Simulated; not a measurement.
# Si2GeC3: the cost of one run

Computed with an electronic-structure code (DFT PBE, scalar-relativistic, plane waves, PAW, unless a step's input says otherwise).

### 1 Starting point

It takes space group P3m1 (No. 156, trigonal). The conventional cell has a = 3.463 Å, b = 3.463 Å, c = 8.483 Å, α = 90.00°, β = 90.00°, γ = 120.00°. Si (site symmetry 3m) has 4 C at 2.12 Å as nearest neighbours. Around Ge (site symmetry 3m) lie 4 C at 2.12 Å. Around C (site symmetry 3m) lie 3 Ge at 2.12 Å and 1 Si at 2.12 Å. C (site symmetry 3m) is surrounded by 4 Si at 2.12 Å. C (site symmetry 3m) has 3 Si at 2.12 Å and 1 Ge at 2.12 Å as nearest neighbours.

As a file:

```
CELL_PARAMETERS angstrom
3.46328 0.00000 0.00000
-1.73164 2.99929 0.00000
0.00000 0.00000 8.48327
ATOMIC_POSITIONS crystal
Si 0.66667 0.33333 0.33333
Si 0.33333 0.66667 0.66667
Ge 0.00000 0.00000 0.00000
C 0.66667 0.33333 0.08333
C 0.33333 0.66667 0.41667
C 0.00000 0.00000 0.75000
```

The start is an ordering of an alloy on its end members' structure types: elements ordered on the sites of the SiC type, Si/Ge on Si (P3m1, No. 156).

### 2 Probe: one point on a coarse mesh

input.yaml

```yaml
crystal:
  lattice:
    - [3.46327866, 0.0, 0.0]
    - [-1.73163933, 2.9992873, 0.0]
    - [0.0, 0.0, 8.48326556]
  atoms:
    - { symbol: Si, position: [0.66666667, 0.33333333, 0.33333333] }
    - { symbol: Si, position: [0.33333333, 0.66666667, 0.66666667] }
    - { symbol: Ge, position: [0.0, 0.0, 0.0] }
    - { symbol: C, position: [0.66666667, 0.33333333, 0.08333333] }
    - { symbol: C, position: [0.33333333, 0.66666667, 0.41666667] }
    - { symbol: C, position: [0.0, 0.0, 0.75] }
basis:
  ecutwfc: 420
kpoints:
  mp_grid: { grid: [6, 6, 2] }
hamiltonian:
  xc: pbe
scf:
  occupations: { method: gaussian, width: 0.1 }
  lower_state_search: "off"
output:
  forces: true
  stress: true
  eigenvalues: true
```

Run with:

```bash
$ dft run input.yaml --threads 1 --pin off --max-ram 2560MiB --backend cpu --events-out ev --progress --plain --runs-dir out
```

Q: Estimate wall time and peak memory on 1 thread of AMD EPYC (Zen 3), shared host.

About 6.5 s, with a peak of 0.33 GiB.
